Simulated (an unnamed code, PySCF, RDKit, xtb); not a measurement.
# Solving GeSiNH5F2, step by step, part 2 of 2

Only the formula GeSiNH5F2 is given. Aim: find the structure of lowest free energy at 400 K, then its properties.

xtb, the unnamed code and PySCF; isolated molecules. Earlier steps stand in the parts before.

### 11 c480b at CCSD(T)/def2-SVP

input.yaml reads:

```yaml
crystal:
  periodic: [false, false, false]
  atoms:
    - {symbol: F, position_ang: [2.046171, -2.649103, -0.026459]}
    - {symbol: F, position_ang: [0.034314, -3.440217, -1.428402]}
    - {symbol: Ge, position_ang: [-0.634847, -0.375723, -2.179799]}
    - {symbol: "N", position_ang: [-0.114206, -0.979086, -0.504057]}
    - {symbol: Si, position_ang: [0.438229, -2.541488, -0.145869]}
    - {symbol: H, position_ang: [-0.107322, -3.129865, 1.093455]}
    - {symbol: H, position_ang: [-0.124767, -0.278607, 0.230057]}
    - {symbol: H, position_ang: [-0.790779, 1.146952, -2.035327]}
    - {symbol: H, position_ang: [-1.973009, -1.018116, -2.579236]}
    - {symbol: H, position_ang: [0.447786, -0.719906, -3.213184]}
basis:
  gaussian: {orbitals: def2-SVP}
correlation: {method: ccsd_t, frozen_orbitals: {"N": 1, H: 0, Si: 5, F: 1, Ge: 9}}
```

Started as:

```console
dft run input.yaml --threads 2 --pin off --max-ram 4350MiB --events-out events.jsonl --progress --plain --runs-dir runs
```

The program printed, cut to the lines that bear on the results:

```text
Warning: RAYON_NUM_THREADS=2 ignored (pool sized by the plan → 2); use --threads N
Functional definition: HF
  name "HF"
[...]
1134 factors; integrals over basis functions are off by at most 1.3e-3 eV
[...]
mean field -71297.83575293 eV, -2620.1471365114 hartree, gradient 6.2e-6 eV, S^2 0.000000; 0 other end points of the search recorded, 0 dependent functions left out
17 core orbitals not correlated: weight in the atoms' cores, before any rotation towards them, 1.000 or more for the frozen orbitals, at most 0.000 for the correlated occupied ones
reference -71297.83575293 eV, -2620.1471365114 hartree; 21, 21 occupied and 79, 79 virtual orbitals, 1134 factors
second order -23.56004710 eV of doubles, -0.00000000 eV of singles
cycle   1  -23.60237542 eV  change   -4.2e-2 eV  update   1.1e-1
[...]
cycle   8  -24.33535768 eV  change    4.6e-5 eV  update   3.1e-5
perturbative correction -0.51313512 eV, -0.0188573679 hartree
Total energy: -71322.68424573 eV, -2621.0603017788 hartree
```

Wall time 17 s (2 threads of Intel Xeon Platinum 8259CL at 2.50GHz (Skylake/Cascade Lake), shared host); peak memory 0.64 GiB.

### 12 The ranking

Energies in kcal/mol from c480b; G adds the thermal terms to the CCSD(T)/def2-SVP + MP2/def2-TZVPP - MP2/def2-SVP energy. The columns left of the relaxed level are at the tight-binding geometries.

```
label                SMILES     spin  GFN2-xTB  HF/STO-3G  r2SCAN-D4/def2-SVP  PBE0-D3(BJ)/def2-SVP  HF/def2-SVP  MP2/def2-SVP  CCSD(T)/def2-SVP + MP2/def2-TZVPP - MP2/def2-SVP     G  share at equilibrium     T1
c480b   F[SiH](F)[NH][GeH3]  singlet       0.0        0.0                 0.0                   0.0          0.0           0.0                                               0.0   0.0                98.7 %  0.011
c150a     N[Si](F)(F)[GeH3]  singlet       9.2        3.8                 0.9                  -0.7          6.2           5.5                                               2.6   3.4                 1.3 %  0.011
c603c  F[SiH2][NH][GeH2][F]  singlet       4.7       14.4                18.8                  16.7         17.0          16.6                                              19.3  20.1               < 0.1 %  0.012
```

Lowest found: c480b, `F[SiH](F)[NH][GeH3]`, a singlet of point group C1. Bond lengths: Ge3–N4 1.856 Å, F1–Si5 1.616 Å, F2–Si5 1.617 Å, N4–Si5 1.695 Å, Si5–H6 1.476 Å, N4–H7 1.015 Å, Ge3–H8 1.537 Å, Ge3–H9 1.537 Å, Ge3–H10 1.536 Å. Some angles: Ge3–N4–Si5 125.6°, F1–Si5–F2 105.7°, F1–Si5–N4 113.7°, F2–Si5–N4 105.3°, Ge3–N4–H7 115.2°, Si5–N4–H7 119.1°, N4–Ge3–H8 105.4°, N4–Ge3–H9 110.1°, N4–Ge3–H10 109.7°, F1–Si5–H6 106.2°.

```xyz
10

F     2.0462   -2.6491   -0.0265
F     0.0343   -3.4402   -1.4284
Ge   -0.6348   -0.3757   -2.1798
N    -0.1142   -0.9791   -0.5041
Si    0.4382   -2.5415   -0.1459
H    -0.1073   -3.1299    1.0935
H    -0.1248   -0.2786    0.2301
H    -0.7908    1.1470   -2.0353
H    -1.9730   -1.0181   -2.5792
H     0.4478   -0.7199   -3.2132
```

### 13 Density, orbitals and dipole (PBE0/def2-TZVPD)

input.yaml, as its differences from that of step 11:

```diff
@@ -6,3 +6,3 @@
     - {symbol: Ge, position_ang: [-0.634847, -0.375723, -2.179799]}
-    - {symbol: "N", position_ang: [-0.114206, -0.979086, -0.504057]}
+    - {symbol: N, position_ang: [-0.114206, -0.979086, -0.504057]}
     - {symbol: Si, position_ang: [0.438229, -2.541488, -0.145869]}
@@ -14,3 +14,5 @@
 basis:
-  gaussian: {orbitals: def2-SVP}
-correlation: {method: ccsd_t, frozen_orbitals: {"N": 1, H: 0, Si: 5, F: 1, Ge: 9}}
+  gaussian: {orbitals: def2-TZVPD}
+total_charge: 0
+hamiltonian: {xc: pbe0}
+output: {forces: true, orbitals: {seedname: orbitals}}
```

Started as:

```console
dft run input.yaml --threads 2 --pin off --max-ram 4350MiB --events-out events.jsonl --progress --plain --runs-dir runs
```

The program printed, cut to the lines that bear on the results:

```text
Warning: RAYON_NUM_THREADS=2 ignored (pool sized by the plan → 2); use --threads N
Functional definition: PBE0
  name "PBE0"
[...]
1550 factors; their error is unknown
[...]
mean field -71391.79245378 eV, -2623.5999815813 hartree, gradient 5.5e-5 eV, S^2 0.000000; 0 other end points of the search recorded, 0 dependent functions left out
[...]
reference -71391.79249882 eV, -2623.5999832367 hartree; 38, 38 occupied and 221, 221 virtual orbitals, 1550 factors
[...]
Atom 5 at    -0.107322    -3.129865     1.093455 Å, force     0.055687     0.032223    -0.109241 eV/Å
Atom 6 at    -0.124767    -0.278607     0.230057 Å, force     0.012420    -0.198421    -0.216101 eV/Å
Atom 7 at    -0.790779     1.146952    -2.035327 Å, force     0.001126    -0.027894    -0.003401 eV/Å
Atom 8 at    -1.973009    -1.018116    -2.579236 Å, force     0.022390     0.000601     0.021127 eV/Å
Atom 9 at     0.447786    -0.719906    -3.213184 Å, force    -0.010920    -0.003132     0.028396 eV/Å
Dipole moment:    -0.289707     0.432091     0.155432 e Å
```

Run time: 13 s. Hardware: 2 threads of Intel Xeon Platinum 8259CL at 2.50GHz (Skylake/Cascade Lake), shared host; peak memory 0.91 GiB.

### 14 Frequencies after a tight-binding relaxation (GFN2-xTB)

start.xyz reads:

```xyz
10
c480b
F      2.046171    -2.649103    -0.026459
F      0.034314    -3.440217    -1.428402
Ge    -0.634847    -0.375723    -2.179799
N     -0.114206    -0.979086    -0.504057
Si     0.438229    -2.541488    -0.145869
H     -0.107322    -3.129865     1.093455
H     -0.124767    -0.278607     0.230057
H     -0.790779     1.146952    -2.035327
H     -1.973009    -1.018116    -2.579236
H      0.447786    -0.719906    -3.213184
```

Started as:

```console
xtb start.xyz --gfn 2 --ohess tight
```

The program printed, cut to the lines that bear on the results:

```text
[...]
         ::                     SUMMARY                     ::
         :::::::::::::::::::::::::::::::::::::::::::::::::::::
         :: total energy             -18.747505571894 Eh    ::
         :: gradient norm              0.000146237851 Eh/a0 ::
         :: HOMO-LUMO gap              6.182576075195 eV    ::
         ::.................................................::
         :: SCC energy               -18.848569899093 Eh    ::
         :: -> isotropic ES            0.048314501100 Eh    ::
         :: -> anisotropic ES         -0.000664471085 Eh    ::
         :: -> anisotropic XC         -0.000938639188 Eh    ::
         :: -> dispersion             -0.006063122454 Eh    ::
         :: repulsion energy           0.101064327199 Eh    ::
         :: add. restraining           0.000000000000 Eh    ::
         :: total charge               0.000000000000 e     ::
         :::::::::::::::::::::::::::::::::::::::::::::::::::::
[...]
          | TOTAL ENERGY              -18.747505571898 Eh   |
          | TOTAL ENTHALPY            -18.686995929317 Eh   |
          | TOTAL FREE ENERGY         -18.730825554587 Eh   |
          | GRADIENT NORM               0.000146245667 Eh/α |
[...]
```

### 15 Electronic excitations (TD-PBE0/def2-SVPD)

An in-house driver calls PySCF's response routines at TD-PBE0/def2-SVPD; it has no typed input.

The program printed:

```text
coarse grid: 41912 points
cycle   1  E = -2622.8254217896  dE = -3.365e-01  |g| = 8.008e-01  |ddm| = 3.951e+00
cycle   2  E = -2622.7174838467  dE =  1.079e-01  |g| = 1.140e+00  |ddm| = 1.664e+00
cycle   3  E = -2622.9293290058  dE = -2.118e-01  |g| = 7.331e-02  |ddm| = 9.214e-01
cycle   4  E = -2622.9300391857  dE = -7.102e-04  |g| = 2.415e-02  |ddm| = 9.884e-02
cycle   5  E = -2622.9300965923  dE = -5.741e-05  |g| = 4.014e-03  |ddm| = 2.339e-02
cycle   6  E = -2622.9300992606  dE = -2.668e-06  |g| = 1.992e-03  |ddm| = 7.446e-03
final grid: 86024 points
cycle   7  E = -2622.9301223349  dE =  1.260e-06  |g| = 3.243e-03  |ddm| = 5.346e-03
cycle   8  E = -2622.9301187818  dE =  3.553e-06  |g| = 5.303e-03  |ddm| = 7.213e-03
cycle   9  E = -2622.9301244362  dE = -5.654e-06  |g| = 1.115e-04  |ddm| = 4.494e-03
cycle  10  E = -2622.9301244379  dE = -1.714e-09  |g| = 2.192e-05  |ddm| = 9.966e-05
cycle  11  E = -2622.9301244380  dE = -8.367e-11  |g| = 4.242e-06  |ddm| = 2.165e-05
converged SCF energy = -2622.9301244380

Static polarisability (au): isotropic 62.066, principal 56.493 57.589 72.117

Singlet excitations
state   eV       nm        f      main configurations
  1   6.5591    189.0   0.01455   H->L 0.98
  2   6.9279    179.0   0.01281   H->L+1 0.95
  3   7.7086    160.8   0.01544   H->L+2 0.95
  4   7.8455    158.0   0.06439   H->L+3 0.82, H->L+4 0.12
  5   8.0400    154.2   0.02854   H->L+4 0.85, H->L+3 0.12
  6   8.3877    147.8   0.01203   H-1->L 0.93
  7   8.5445    145.1   0.01344   H->L+6 0.73, H->L+5 0.15
  8   8.6215    143.8   0.01699   H->L+5 0.77, H->L+6 0.14

Triplet excitations (Tamm-Dancoff, eV): 6.1399 6.7107 7.3968
```

The roots found:

```
excited state  energy (eV)  strength
            1        6.559    0.0146
            2        6.928    0.0128
            3        7.709    0.0154
            4        7.846    0.0644
            5        8.040    0.0285
            6        8.388    0.0120
            7        8.544    0.0134
            8        8.621    0.0170
```

### 16 NMR shieldings (GIAO PBE0/pcSseg-1)

An in-house driver calls PySCF's response routines at GIAO PBE0/pcSseg-1; it has no typed input.

The program printed:

```text
coarse grid: 41912 points
cycle   1  E = -2623.0727884067  dE = -3.783e-01  |g| = 1.140e+00  |ddm| = 2.986e+00
cycle   2  E = -2622.9563060147  dE =  1.165e-01  |g| = 1.408e+00  |ddm| = 1.324e+00
cycle   3  E = -2623.2074771367  dE = -2.512e-01  |g| = 1.350e-01  |ddm| = 8.366e-01
cycle   4  E = -2623.2098484543  dE = -2.371e-03  |g| = 5.039e-02  |ddm| = 9.422e-02
cycle   5  E = -2623.2100862592  dE = -2.378e-04  |g| = 5.026e-03  |ddm| = 2.714e-02
cycle   6  E = -2623.2100897160  dE = -3.457e-06  |g| = 1.685e-03  |ddm| = 4.439e-03
final grid: 86024 points
cycle   7  E = -2623.2101400725  dE =  4.106e-07  |g| = 2.433e-03  |ddm| = 2.295e-03
cycle   8  E = -2623.2101389394  dE =  1.133e-06  |g| = 3.668e-03  |ddm| = 3.171e-03
cycle   9  E = -2623.2101409389  dE = -1.999e-06  |g| = 9.950e-05  |ddm| = 1.938e-03
cycle  10  E = -2623.2101409407  dE = -1.772e-09  |g| = 3.008e-05  |ddm| = 9.138e-05
cycle  11  E = -2623.2101409408  dE = -1.751e-10  |g| = 2.604e-06  |ddm| = 1.988e-05
converged SCF energy = -2623.2101409408

GIAO shielding tensors (ppm)
atom      isotropic    diamagn.    paramagn.     s11        s22        s33       span
  0 F      297.277     469.408    -172.131    233.636    277.566    380.630    146.994
  1 F      336.667     467.402    -130.734    278.556    336.952    394.495    115.940
  2 Ge    1477.454    2754.619   -1277.164   1351.206   1455.044   1626.113    274.907
  3 N      248.428     329.260     -80.833    221.081    227.466    296.737     75.656
  4 Si     391.808     877.555    -485.746    362.915    379.197    433.314     70.399
  5 H       26.532      28.410      -1.877     22.659     23.640     33.299     10.640
  6 H       31.016      36.587      -5.571     21.763     27.932     43.353     21.590
  7 H       26.701      28.229      -1.528     20.294     22.354     37.454     17.161
  8 H       26.405      27.287      -0.882     19.723     22.215     37.278     17.555
  9 H       26.311      27.567      -1.256     19.533     22.634     36.766     17.234
```

Isotropic shieldings, averaged over atoms that the bond graph makes equivalent (absolute, not shifts):

```
      atoms  shielding (ppm)
     F1, F2            317.0
        Ge3           1477.5
         N4            248.4
        Si5            391.8
         H6            26.53
         H7            31.02
H8, H9, H10            26.47
```

### 17 The cation at the same geometry (PBE0/def2-TZVPD)

input.yaml, as its differences from that of step 13:

```diff
@@ -15,4 +15,4 @@
   gaussian: {orbitals: def2-TZVPD}
-total_charge: 0
+magnetization: {spin_polarized: true, initial_magnetization: 1}
 hamiltonian: {xc: pbe0}
-output: {forces: true, orbitals: {seedname: orbitals}}
+total_charge: 1
```

Started as:

```console
dft run input.yaml --threads 2 --pin off --max-ram 4350MiB --events-out events.jsonl --progress --plain --runs-dir runs
```

The program printed, cut to the lines that bear on the results:

```text
Warning: RAYON_NUM_THREADS=2 ignored (pool sized by the plan → 2); use --threads N
Functional definition: PBE0
  name "PBE0"
[...]
1550 factors; their error is unknown
[...]
mean field -71381.73471036 eV, -2623.2303663281 hartree, gradient 2.5e-5 eV, S^2 0.757936; 0 other end points of the search recorded, 0 dependent functions left out
reference -71381.73475355 eV, -2623.2303679154 hartree; 38, 37 occupied and 221, 222 virtual orbitals, 1550 factors
Total energy: -71381.73475355 eV, -2623.2303679154 hartree
```

Wall time 19 s (2 threads of Intel Xeon Platinum 8259CL at 2.50GHz (Skylake/Cascade Lake), shared host); peak memory 1.1 GiB.

Difference from the parent: 10.06 eV.

### 18 The anion at the same geometry (PBE0/def2-TZVPD)

input.yaml, as its differences from that of step 17:

```diff
@@ -6,3 +6,3 @@
     - {symbol: Ge, position_ang: [-0.634847, -0.375723, -2.179799]}
-    - {symbol: N, position_ang: [-0.114206, -0.979086, -0.504057]}
+    - {symbol: "N", position_ang: [-0.114206, -0.979086, -0.504057]}
     - {symbol: Si, position_ang: [0.438229, -2.541488, -0.145869]}
@@ -15,4 +15,5 @@
   gaussian: {orbitals: def2-TZVPD}
+scf: {lower_state_search: "off"}
+hamiltonian: {xc: {name: PBE0}}
+total_charge: -1
 magnetization: {spin_polarized: true, initial_magnetization: 1}
-hamiltonian: {xc: pbe0}
-total_charge: 1
```

Started as:

```console
dft run input.yaml --threads 2 --pin off --max-ram 4350MiB --events-out events.jsonl --progress --plain --runs-dir runs
```

The program printed, cut to the lines that bear on the results:

```text
Warning: RAYON_NUM_THREADS=2 ignored (pool sized by the plan → 2); use --threads N
Functional definition: PBE0
  name "PBE0"
[...]
1550 factors; their error is unknown
[...]
mean field -71390.80880592 eV, -2623.5638331894 hartree, gradient 2.1e-6 eV, S^2 0.750792; 0 other end points of the search recorded, 0 dependent functions left out
reference -71390.80885016 eV, -2623.5638348152 hartree; 39, 38 occupied and 220, 221 virtual orbitals, 1550 factors
Total energy: -71390.80885016 eV, -2623.5638348152 hartree
Checks for a lower state left out: stability, starts, cluster_reference, orbital_swaps, neighbouring_geometries, increment
```

Run time: 24 s. Hardware: 2 threads of Intel Xeon Platinum 8259CL at 2.50GHz (Skylake/Cascade Lake), shared host; peak memory 1.2 GiB.

Parent less the species with the added electron: -0.98 eV. The extra electron isn't bound at this geometry, so the number measures the basis, not the molecule.

### 19 The triplet at the same geometry (PBE0/def2-TZVPD)

input.yaml, as its differences from that of step 18:

```diff
@@ -6,3 +6,3 @@
     - {symbol: Ge, position_ang: [-0.634847, -0.375723, -2.179799]}
-    - {symbol: "N", position_ang: [-0.114206, -0.979086, -0.504057]}
+    - {symbol: N, position_ang: [-0.114206, -0.979086, -0.504057]}
     - {symbol: Si, position_ang: [0.438229, -2.541488, -0.145869]}
@@ -14,6 +14,8 @@
 basis:
-  gaussian: {orbitals: def2-TZVPD}
-scf: {lower_state_search: "off"}
-hamiltonian: {xc: {name: PBE0}}
-total_charge: -1
-magnetization: {spin_polarized: true, initial_magnetization: 1}
+  gaussian:
+    orbitals: def2-TZVPD
+hamiltonian:
+  xc: {name: PBE0}
+magnetization:
+  spin_polarized: true
+  initial_magnetization: 2
```

Started as:

```console
dft run input.yaml --threads 2 --pin off --max-ram 4350MiB --events-out events.jsonl --progress --plain --runs-dir runs
```

The program printed, cut to the lines that bear on the results:

```text
Warning: RAYON_NUM_THREADS=2 ignored (pool sized by the plan → 2); use --threads N
Functional definition: PBE0
  name "PBE0"
[...]
1550 factors; their error is unknown
[...]
mean field -71385.84080623 eV, -2623.3812625681 hartree, gradient 2.0e-5 eV, S^2 2.005722; 2 other end points of the search recorded, 0 dependent functions left out
reference -71385.84085818 eV, -2623.3812644771 hartree; 39, 37 occupied and 220, 222 virtual orbitals, 1550 factors
Total energy: -71385.84085818 eV, -2623.3812644771 hartree
```

Wall time 26 s (2 threads of Intel Xeon Platinum 8259CL at 2.50GHz (Skylake/Cascade Lake), shared host); peak memory 1.1 GiB.

It lies 5.95 eV above the singlet.

### 20 Results

What follows sums up all 2 parts.

| quantity | value |
| --- | --- |
| lowest structure found | F[SiH](F)[NH][GeH3], singlet, C1 |
| next finalist | N[Si](F)(F)[GeH3], singlet, 3.4 kcal/mol higher in G |
| share at equilibrium, among the finalists | 98.7 % |
| funnel | 51 starts, 49 minima at GFN2-xTB, 15 screening runs, 4 relaxed, 3 ranked |
| harmonic wavenumbers, lowest and highest (PBE0-D3(BJ)/def2-SVP) | 35 and 3652 cm⁻¹ |
| rotational constants, same geometry | 0.1827, 0.03859, 0.03558 cm⁻¹ |
| dipole moment (PBE0/def2-TZVPD) | 2.61 D |
| HOMO energy (PBE0/def2-TZVPD) | -8.04 eV |
| LUMO energy (PBE0/def2-TZVPD) | -0.23 eV |
| HOMO–LUMO gap (PBE0/def2-TZVPD) | 7.81 eV |
| lowest excitation (TD-PBE0/def2-SVPD) | 6.56 eV (f = 0.015) |
| strongest of the states computed, same level | 7.85 eV (f = 0.064) |
| lowest triplet excitation, same level, Tamm-Dancoff | 6.14 eV |
| vertical ionisation energy | 10.06 eV |
| vertical electron affinity | -0.98 eV (unbound: the value depends on the basis) |
| vertical triplet less singlet | +5.95 eV |

**Reading.** The lowest structure found is `F[SiH](F)[NH][GeH3]`. The margin of 3.4 kcal/mol over the next finalist is beyond the usual error of the last level; it says nothing of structures that weren't ranked. HF/STO-3G, r2SCAN-D4/def2-SVP, HF/def2-SVP and MP2/def2-SVP already put its bonding pattern lowest among the structures in one piece; GFN2-xTB favours the singlet [F][Ge][F].[NH2][SiH3] ‡ (c261, not a finalist); PBE0-D3(BJ)/def2-SVP favours the singlet N[Si](F)(F)[GeH3]. 2 minima inside the window were never screened. The search is not exhaustive (a finite list of starts, one conformer a finalist), so a lower isomer can't be ruled out. Patterns outside the rules of the enumeration were met only by chance.

‡ marks the bonded skeleton alone, with all bonds drawn single: no Lewis structure was assigned that passes a check against the bond lengths.
